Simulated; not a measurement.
# SrPr3Hg: a trial structure relaxed, part 3 of 3

Aim: relax a trial structure of SrPr3Hg and see where it ends.

DFT PBE, scalar-relativistic, plane waves, PAW; 4f electrons in the core of a trivalent norm-conserving potential. Earlier steps stand in the parts before.

### Step 4. Final relaxation

The end of the coarse run is made exact in the group found at a tolerance of 0.06 Å and reduced to its primitive cell.

input.yaml reads:

```yaml
crystal:
  lattice:
    - [5.9859967385, 0.0, 0.0]
    - [0.0, 5.9859967385, 0.0]
    - [0.0, 0.0, 5.9859967385]
  atoms:
    - { symbol: Sr, position: [0.0, 0.0, 0.0] }
    - { symbol: Pr, position: [0.0, 0.5, 0.5] }
    - { symbol: Pr, position: [0.5, 0.0, 0.5] }
    - { symbol: Pr, position: [0.5, 0.5, 0.0] }
    - { symbol: Hg, position: [0.5, 0.5, 0.5] }
basis:
  ecutwfc: 660
kpoints:
  mp_grid: { grid: [6, 6, 6] }
hamiltonian:
  xc: pbe
  pseudopotentials:
    kind: paw
    paw: { Pr: "pseudopotentials/pbe/nc/lanthanide_3plus/Pr.nc.paw" }
scf:
  occupations: { method: gaussian, width: 0.1 }
output:
  forces: true
  stress: true
  eigenvalues: true
relax:
  adjacent_minimum: "off"
  f_tol: 0.01
  max_steps: 80
  cell: { stress_tol: 0.05 }
```

Run with:

```bash
$ dft run input.yaml --threads 1 --pin off --max-ram 2560MiB --backend cpu --events-out ev --progress --plain --runs-dir out
```

Log:

```text
Warning: RAYON_NUM_THREADS=1 ignored (pool sized by the plan → 1); use --threads N
Pr: read from a norm-conserving record beside PAW files; such a site has no one-centre terms, and under a hybrid no exact exchange with its core (scaled_semilocal), whatever hamiltonian.pseudopotentials.frozen_core_exchange says
Engine: dft, x86_64-unknown-linux-gnu
Pseudopotentials: kind: paw
Pseudopotential: Sr, paw, valence charge 10, recommended cutoff 420 eV (normal), Sr.paw
Pseudopotential: Pr, nc, valence charge 11, recommended cutoff 653.07327 eV (normal), <dir>
Pseudopotential: Hg, paw, valence charge 20, recommended cutoff 420 eV (normal), Hg.paw
Functional definition: PBE
  parameter kappa = 0.804
  parameter beta = 0.06672455060314922
  exchange = pbe_x(kappa = kappa, mu = beta*pi^2/3)
  correlation = pbe_c(beta = beta)
Crystal: 5 atoms, lattice volume = 214.491 Å³
Basis set: ecut = 660 eV, 8289 PW (Γ), exchange–correlation on 108×108×108 points (8 copies of the dense FFT grid, shifted against one another)
Bands: 38, of which v1, the nominal top of the filled ones, is band 32 counted from 1 (31 counted from 0)
Symmetry: 48 space group operations
Space group: Pm-3m (ITA 221), of the structure as read, at distance tolerance 6.0e-5 Å
k-points: 20 of 216
Non-local potential: Sr, projectors of the file, l = 0: 3, l = 1: 2, l = 2: 2
Non-local potential: Pr, projectors of the file, l = 0: 2, l = 1: 2, l = 2: 2, l = 3: 1
Non-local potential: Hg, projectors of the file, l = 0: 3, l = 1: 2, l = 2: 2, l = 3: 1
PAW form: soft (Blöchl's): semilocal exchange-correlation on the pseudo side does not see the compensation charge
PAW one-centre angular grid: Sr, 110 points (default); XC on 64 Gauss nodes
PAW one-centre angular grid: Hg, 590 points (default); XC on 64 Gauss nodes
Initial density: superposition of atomic densities (chi_scale 0.1, normalization cell, long waves kept (reshape's long-wave potential 0.02 eV rms))
Initial wavefunctions: pseudopotential atomic-orbital guess
Functional: x = pbe(κ = 0.804, μ = 0.2195149727645171), c = pbe(β = 0.06672455060314922)
SCF iter   1: F=—  HF=-20373.819194 eV  |F-HF|=—  |Δ(HF+E_count)|=         —  Δρ=1.16e-1  dr2=6.30e1  ethr=3.10e-3  ⟨swp⟩=8.2  Hψ=3309  notcnv=0
preconditioner: auto → Kerker (q_TF=auto, 2.224 Å⁻¹)  [metal: Δε(μ)=0.014 eV  Ē_g=2.601 eV  σ=0.100 eV  W_gap=0.08  n_scr=32 (ndim 8)  ℏωp=12.2 eV  f_vac=0.000  D(μ)=12.55/eV (n_scr^D=122)]
SCF iter   2: F=—  HF=-20368.148549 eV  |F-HF|=—  |Δ(HF+E_count)|=    5.67e0  Δρ=5.41e-2  dr2=1.79e1  ethr=3.10e-3  ⟨swp⟩=3.1  Hψ=1939  notcnv=0  defer=8
SCF iter   3: F=—  HF=-20365.437208 eV  |F-HF|=—  |Δ(HF+E_count)|=    2.71e0  Δρ=2.17e-2  dr2=2.99e0  ethr=3.10e-3  ⟨swp⟩=3.5  Hψ=1395  notcnv=0  defer=9
SCF iter   4: F=—  HF=-20364.773332 eV  |F-HF|=—  |Δ(HF+E_count)|=   6.64e-1  Δρ=5.42e-3  dr2=1.27e-1  ethr=3.10e-3  ⟨swp⟩=3.0  Hψ=1340  notcnv=0  defer=10
SCF iter   5: F=—  HF=-20364.745225 eV  |F-HF|=—  |Δ(HF+E_count)|=   2.81e-2  Δρ=1.49e-3  dr2=9.42e-3  ethr=2.02e-4  ⟨swp⟩=2.0  Hψ=1094  notcnv=0  defer=12
SCF iter   6: F=—  HF=-20364.743751 eV  |F-HF|=—  |Δ(HF+E_count)|=   1.47e-3  Δρ=2.18e-4  dr2=2.64e-4  ethr=1.49e-5  ⟨swp⟩=2.2  Hψ=992  notcnv=0  defer=12
SCF iter   7: F=—  HF=-20364.743728 eV  |F-HF|=—  |Δ(HF+E_count)|=   2.34e-5  Δρ=6.57e-5  dr2=2.06e-5  ethr=4.18e-7  ⟨swp⟩=2.8  Hψ=1335  notcnv=0  defer=12
SCF iter   8: F=—  HF=-20364.743947 eV  |F-HF|=—  |Δ(HF+E_count)|=   2.19e-4  Δρ=2.13e-5  dr2=2.45e-6  ethr=3.27e-8  ⟨swp⟩=2.4  Hψ=1136  notcnv=0  defer=12
SCF iter   9: F=—  HF=-20364.743947 eV  |F-HF|=—  |Δ(HF+E_count)|=   2.78e-7  Δρ=7.04e-6  dr2=2.54e-7  ethr=3.90e-9  ⟨swp⟩=2.0  Hψ=1087  notcnv=0  defer=12
SCF iter  10: F=-20364.743947 eV  HF=-20364.743947 eV  |F-HF|=1.66e-8  |Δ(HF+E_count)|=   5.63e-8  Δρ=1.95e-6  dr2=2.21e-8  ethr=1.59e-10  ⟨swp⟩=12.9  Hψ=4006  notcnv=0
SCF 1 converged in 10 iterations: F = -20364.743947 eV  dr2 = 2.21e-8
relax step   1: F+E_penalty+E_count = -20364.74394702 eV  Δ(F+E_penalty+E_count) = +0.000e0 eV  max|allowed force component| = 7.781e-29 eV/Å  Δτ_max = 0.0000 Å  P = +0.222 GPa  Ω = 214.491 Å³  (10 SCF iters, dr2 threshold 1.00e-7 eV, accepted)
Crystal: 5 atoms, lattice volume = 215.792 Å³
Initial density: handed on by an earlier stage of this run
Initial wavefunctions: those handed on with the density
iter 1 solved again at ethr=1.52e-6 eV; its pass at ethr=3.10e-3 eV (dr2=9.55e-4 eV) is discarded
SCF iter   1: F=—  HF=-20364.744958 eV  |F-HF|=—  |Δ(HF+E_count)|=         —  Δρ=3.86e-4  dr2=9.83e-4  ethr=1.52e-6  ⟨swp⟩=2.1  Hψ=3763  notcnv=0
preconditioner: auto → Kerker (q_TF=auto, 2.222 Å⁻¹)  [metal: Δε(μ)=0.014 eV  Ē_g=5.049 eV  σ=0.100 eV  W_gap=0.08  n_scr=32 (ndim 8)  ℏωp=12.1 eV  f_vac=0.000  D(μ)=8.74/eV (n_scr^D=80)]
SCF iter   2: F=—  HF=-20364.744755 eV  |F-HF|=—  |Δ(HF+E_count)|=   2.02e-4  Δρ=1.70e-4  dr2=2.02e-4  ethr=1.52e-6  ⟨swp⟩=2.0  Hψ=885  notcnv=0
SCF iter   3: F=—  HF=-20364.744707 eV  |F-HF|=—  |Δ(HF+E_count)|=   4.82e-5  Δρ=5.37e-5  dr2=7.74e-6  ethr=3.20e-7  ⟨swp⟩=2.0  Hψ=984  notcnv=0
SCF iter   4: F=—  HF=-20364.744931 eV  |F-HF|=—  |Δ(HF+E_count)|=   2.24e-4  Δρ=1.10e-5  dr2=2.99e-7  ethr=1.23e-8  ⟨swp⟩=2.2  Hψ=1373  notcnv=0
SCF iter   5: F=-20364.744931 eV  HF=-20364.744931 eV  |F-HF|=1.15e-8  |Δ(HF+E_count)|=   7.43e-8  Δρ=2.54e-6  dr2=3.14e-8  ethr=1.96e-10  ⟨swp⟩=7.7  Hψ=3602  notcnv=0
SCF 2 converged in 5 iterations: F = -20364.744931 eV  dr2 = 3.14e-8
relax step   2: F+E_penalty+E_count = -20364.74493119 eV  Δ(F+E_penalty+E_count) = -9.842e-4 eV  max|allowed force component| = 2.871e-29 eV/Å  Δτ_max = 0.0000 Å  P = +0.025 GPa  Ω = 215.792 Å³  energy of the carried Pulay correction = -1.554e-5 eV  (5 SCF iters, dr2 threshold 1.24e-7 eV, accepted)
Initial wavefunctions: pseudopotential atomic-orbital guess (no wavefunctions were taken with the density)
iter 1 solved again at ethr=4.48e-7 eV; its pass at ethr=3.10e-3 eV (dr2=2.82e-4 eV) is discarded
SCF iter   1: F=—  HF=-20364.744688 eV  |F-HF|=—  |Δ(HF+E_count)|=         —  Δρ=3.40e-5  dr2=5.54e-8  ethr=4.48e-7  ⟨swp⟩=4.3  Hψ=5875  notcnv=0
eigensolver tolerance schedule: the retry pair's looser diagonalisation over-reported the residual by 5093.19 of it (diagonalisation noise at 2.79 of the residual, at the tolerance the schedule requests for it); recorded, not acted on — ethr = c·dr2/N_el stays at c = 1.0e-1
preconditioner: auto → Kerker (q_TF=auto, 2.222 Å⁻¹)  [metal: Δε(μ)=0.013 eV  Ē_g=5.031 eV  σ=0.100 eV  W_gap=0.07  n_scr=32 (ndim 8)  ℏωp=12.1 eV  f_vac=0.000  D(μ)=8.78/eV (n_scr^D=80)]
SCF iter   2: F=—  HF=-20364.744939 eV  |F-HF|=—  |Δ(HF+E_count)|=   2.51e-4  Δρ=1.72e-5  dr2=2.59e-8  ethr=8.79e-11  ⟨swp⟩=4.2  Hψ=2164  notcnv=0
SCF iter   3: F=—  HF=-20364.744947 eV  |F-HF|=—  |Δ(HF+E_count)|=   8.16e-6  Δρ=8.61e-7  dr2=1.74e-9  ethr=4.12e-11  ⟨swp⟩=1.8  Hψ=842  notcnv=0
SCF iter   4: F=—  HF=-20364.744947 eV  |F-HF|=—  |Δ(HF+E_count)|=   2.36e-9  Δρ=6.49e-7  dr2=4.14e-10  ethr=2.75e-12  ⟨swp⟩=2.2  Hψ=1059  notcnv=0
SCF iter   5: F=-20364.744947 eV  HF=-20364.744947 eV  |F-HF|=0.00e0  |Δ(HF+E_count)|=   8.68e-9  Δρ=9.57e-8  dr2=2.62e-11  ethr=1.00e-12  ⟨swp⟩=5.2  Hψ=3733  notcnv=0
SCF 3 converged in 5 iterations: F = -20364.744947 eV  dr2 = 2.62e-11
relax step   3: F+E_penalty+E_count = -20364.74494685 eV  Δ(F+E_penalty+E_count) = -1.566e-5 eV  max|allowed force component| = 6.048e-30 eV/Å  Δτ_max = 0.0000 Å  P = +0.025 GPa  Ω = 215.792 Å³  stress off target by 2.47e-2 GPa  SCF on the basis re-selected at this cell (its energy is not comparable with the rows above)  (5 SCF iters)
basis re-selected at this cell: Δ(F+E_penalty+E_count) = -1.566e-5 eV, ΔP = -0.000 GPa vs the last step (what re-selecting the basis moved, of the pressure what is left beyond the Pulay correction that the steps carried, after the strain that the cell walked since its last selection, with what the two solves' SCF thresholds leave and, on support functions, any second-order correction that the steps lacked; it is no measure of the basis error at this ecutwfc). This SCF's stress stands 2.47e-2 GPa from its target on what of the cell is left free (relax.cell.stress_tol is 5.00e-2 GPa) and its largest allowed force component is 6.05e-30 eV/Å (relax.f_tol is 1.00e-2 eV/Å): within both
SCF converged after 5 iterations
Free energy (F): -20364.744947 eV
Harris-Foulkes:  -20364.744947 eV  (|F-HF|=0.00e0)
Internal energy: -20364.701052 eV  (E = F + TS)
E sigma→0 (E₀):  -20364.722999 eV
Entropy (-TS):   -0.043895 eV (-8.779 meV/atom)
Fermi energy:    8.075680 eV
--- Per-component energies (eV) ---
  E_band       = -950.604343
  E_kinetic    = 1541.600328
  E_local      = -6855.678855  (includes V_loc(G=0)·N_el)
  E_nonlocal   = 457.592138
  E_hartree    = 2663.766889
  E_xc         = -1089.241449
  E_vxc        = -941.539655  (∫ρ·V_xc dr)
  E_paw        = -12637.383973  (= ΣΔE_a)
  E_vpaw       = -480.112342  (= ΣTr[D̂ρ^β])
  E_aug_tail   = 0.000105  (compensation charges beyond the density's cutoff)
  E_ewald      = -4445.356236
  E_smearing   = -0.043895  (= −TS)
  E_closure    = -0.000000  (closes the sum)
  Σ components = -20364.744947   (vs F -20364.744947, Δ=0.00e0)
--- Forces (eV/Å), atoms counted from 1 ---
  atom   1  Sr    -0.00000000    -0.00000000     0.00000000
  atom   2  Pr    -0.00000000     0.00000000     0.00000000
  atom   3  Pr     0.00000000     0.00000000    -0.00000000
  atom   4  Pr     0.00000000    -0.00000000    -0.00000000
  atom   5  Hg     0.00000000     0.00000000     0.00000000
  max |Σ_I F_I| component: 1.18e-29 eV/Å
--- Stress (GPa, compression-positive) ---
        0.024661       0.000000       0.000000
        0.000000       0.024661       0.000000
        0.000000       0.000000       0.024661
  P = ⅓ Tr σ = 0.0247 GPa (0.247 kbar)
--- Band table (eV; the first three rows and the last of 20) ---
  k-point 0: bands = ["-107.6984", "-56.1040", "-56.1040", "-56.1040", "-28.9418", "-28.9178", "-28.9178", "-28.2317", "-10.9546", "-10.9546", "-10.9546", "-10.8344", "-10.8344", "-10.8344", "-10.7328", "-10.7328", "-10.7328", "-10.2025", "-10.2025", "-10.2025", "0.1214", "0.1214", "0.3754", "0.3754", "0.3754", "1.7898", "5.3821", "7.1113", "7.1113", "7.9223", "7.9223", "7.9223", "9.0170", "9.0170", "9.0170", "9.6208", "9.6208", "9.6208"]
  k-point 1: bands = ["-107.6984", "-56.1040", "-56.1040", "-56.1040", "-28.9402", "-28.9190", "-28.9178", "-28.2317", "-10.9464", "-10.9460", "-10.9460", "-10.8373", "-10.8373", "-10.8351", "-10.7570", "-10.7383", "-10.7383", "-10.2057", "-10.2038", "-10.2038", "0.1218", "0.1880", "0.3760", "0.3925", "0.3925", "1.9343", "5.5026", "7.0683", "7.2603", "7.9241", "7.9241", "7.9998", "8.6935", "8.8118", "8.8118", "9.4440", "9.7513", "9.7513"]
  k-point 2: bands = ["-107.6984", "-56.1040", "-56.1040", "-56.1040", "-28.9364", "-28.9220", "-28.9178", "-28.2317", "-10.9245", "-10.9245", "-10.9207", "-10.8477", "-10.8477", "-10.8365", "-10.8144", "-10.7491", "-10.7491", "-10.2121", "-10.2065", "-10.2065", "0.1225", "0.3037", "0.3772", "0.4272", "0.4272", "2.3138", "5.7579", "6.8319", "7.6478", "7.9285", "7.9285", "8.1873", "8.2261", "8.5077", "8.5077", "9.0391", "9.4765", "9.9747"]
  k-point 19: bands = ["-107.6984", "-56.1041", "-56.1041", "-56.1041", "-28.9242", "-28.9242", "-28.9242", "-28.2318", "-11.0769", "-10.9556", "-10.9556", "-10.9556", "-10.7758", "-10.7758", "-10.7664", "-10.7664", "-10.7664", "-10.2006", "-10.2006", "-10.2006", "0.5102", "0.5102", "0.5102", "0.6008", "0.6008", "4.0392", "5.9671", "5.9671", "5.9671", "6.6067", "8.6514", "8.6514", "8.6514", "8.7003", "8.7003", "8.7003", "8.9839", "8.9839"]
--- Relaxed structure (2 steps of the walk, 2 accepted, 1 SCFs on fresh bases) ---
  F+E_penalty+E_count = -20364.74494685 eV   max|allowed force component| = 6.048e-30 eV/Å   (the final SCF, on the basis selected at the relaxed cell)
  cell:  # Å, volume = 215.7924 Å³
    - [5.998077280934731, -9.62964972193618e-35, 6.419766481290786e-35]
    - [-9.62964972193618e-35, 5.998077280934731, 0.0]
    - [6.419766481290786e-35, 0.0, 5.998077280934731]
  atoms:
    - { symbol: Sr, position: [1.1363510997272662e-36, -4.283572348280663e-37, 4.1893128100544376e-39] }
    - { symbol: Pr, position: [-2.2517556354042523e-37, 0.5, 0.5] }
    - { symbol: Pr, position: [0.5, 7.436030237846582e-38, 0.5] }
    - { symbol: Pr, position: [0.5, 0.5, 4.1893128100548734e-39] }
    - { symbol: Hg, position: [0.5, 0.5, 0.5] }
```

Wall time 2.3 min (1 thread of Intel Xeon at 2.50GHz (Skylake/Cascade Lake), shared host); peak memory 0.68 GiB.

Step by step:

```
step  energy from step 1 (eV/cell)  largest force component (eV/Å)  pressure (GPa)  volume (Å³)
   1                        0.0000                          0.0000            0.22       214.49
   2                       -0.0010                          0.0000            0.02       215.79
   3                       -0.0010                          0.0000            0.02       215.79
```

Step 1 is the start. Step 3 repeats the geometry before it on a plane-wave basis chosen anew for that cell, so its energy need not be comparable with the rows above.

|  | before | after | change |
| --- | --- | --- | --- |
| a (Å) | 5.986 | 5.998 | +0.2 % |
| b (Å) | 5.986 | 5.998 | +0.2 % |
| c (Å) | 5.986 | 5.998 | +0.2 % |
| volume (Å³/atom) | 42.90 | 43.16 | +0.6 % |
| shortest distance (Å) | 2.993 | 2.999 | +0.2 % |
| space group (0.01 Å) | Pm-3m | Pm-3m | same |

Forces and stress were held to the start's 48 operations: a distortion of lower symmetry was not tested.

### Step 5. Changing settings: ecutrho_ratio 6, eigensolver.kind davidson, ecutwfc left out

input.yaml reads:

```yaml
crystal:
  lattice:
    - [5.9980772809, 0.0, 0.0]
    - [0.0, 5.9980772809, 0.0]
    - [0.0, 0.0, 5.9980772809]
  atoms:
    - { symbol: Sr, position: [0.0, 0.0, 0.0] }
    - { symbol: Pr, position: [0.0, 0.5, 0.5] }
    - { symbol: Pr, position: [0.5, 0.0, 0.5] }
    - { symbol: Pr, position: [0.5, 0.5, 0.0] }
    - { symbol: Hg, position: [0.5, 0.5, 0.5] }
basis:
  ecutrho_ratio: 6
kpoints:
  mp_grid: { grid: [6, 6, 6] }
hamiltonian:
  xc: pbe
  pseudopotentials:
    kind: paw
    paw: { Pr: "pseudopotentials/pbe/nc/lanthanide_3plus/Pr.nc.paw" }
scf:
  occupations: { method: gaussian, width: 0.1 }
  eigensolver: { kind: davidson }
output:
  forces: true
  eigenvalues: true
  stress: true
```

Run with:

```bash
$ dft run input.yaml --threads 1 --pin off --max-ram 2560MiB --backend cpu --events-out ev --progress --plain --runs-dir out
```

Log (excerpt; [...] marks lines left out):

```text
Warning: RAYON_NUM_THREADS=1 ignored (pool sized by the plan → 1); use --threads N
Pr: read from a norm-conserving record beside PAW files; such a site has no one-centre terms, and under a hybrid no exact exchange with its core (scaled_semilocal), whatever hamiltonian.pseudopotentials.frozen_core_exchange says
[...]
[... 2 set-up lines as earlier in the session ...]
[...]
  atom   2  Pr     0.00000000     0.00000000    -0.00000000
  atom   3  Pr     0.00000000    -0.00000000    -0.00000000
  atom   4  Pr     0.00000000     0.00000000     0.00000000
  atom   5  Hg     0.00000000     0.00000000     0.00000000
[...]
--- Stress (GPa, compression-positive) ---
        0.024710      -0.000000       0.000000
        0.000000       0.024710       0.000000
        0.000000       0.000000       0.024710
  P = ⅓ Tr σ = 0.0247 GPa (0.247 kbar)
--- Band table (eV; the first three rows and the last of 20) ---
[...]
```

Wall time 57 s (1 thread of Intel Xeon at 2.50GHz (Skylake/Cascade Lake), shared host); peak memory 0.75 GiB.

| run | ending | energy change | pressure (GPa) | gap (eV) | force (eV/Å) | cycles | time |
| --- | --- | --- | --- | --- | --- | --- | --- |
| step 4 | converged | 0 | 0.0 | 0.00 | 0.00 | - | 2.3 min |
| variant | converged | 0.0 meV/atom | 0.0 | 0.00 | 0.00 | 9 | 57 s |

Changing the numerical grids, solver and cutoff leaves the energy as it was (0.0 meV/atom).

### Step 6. Results

What follows sums up all 3 parts. Changes of volume or cell count from the first structure of part 1.

| quantity | value |
| --- | --- |
| symmetry at the end (tolerance 0.05 Å) | space group Pm-3m (No. 221) |
| conventional cell | a = 5.998 Å, b = 5.998 Å, c = 5.998 Å, α = 90.00°, β = 90.00°, γ = 90.00° |
| volume | 43.16 Å³/atom |
| energy over the elements | +0.12 eV/atom |
| gap on the mesh | none (metal) |

What this shows: The space group Pm-3m (No. 221) is kept, and the volume per atom grows by 41.5 % from the first guess. With a positive formation energy it can't be a ground state. No finished test with a distortion of lower symmetry is shown, so the end may be a saddle point. Spin-orbit coupling is left out for Hg, Pr. The lanthanide's 4f electrons sit in the core of its potential, so it is trivalent by construction and shows no f bands or moments.

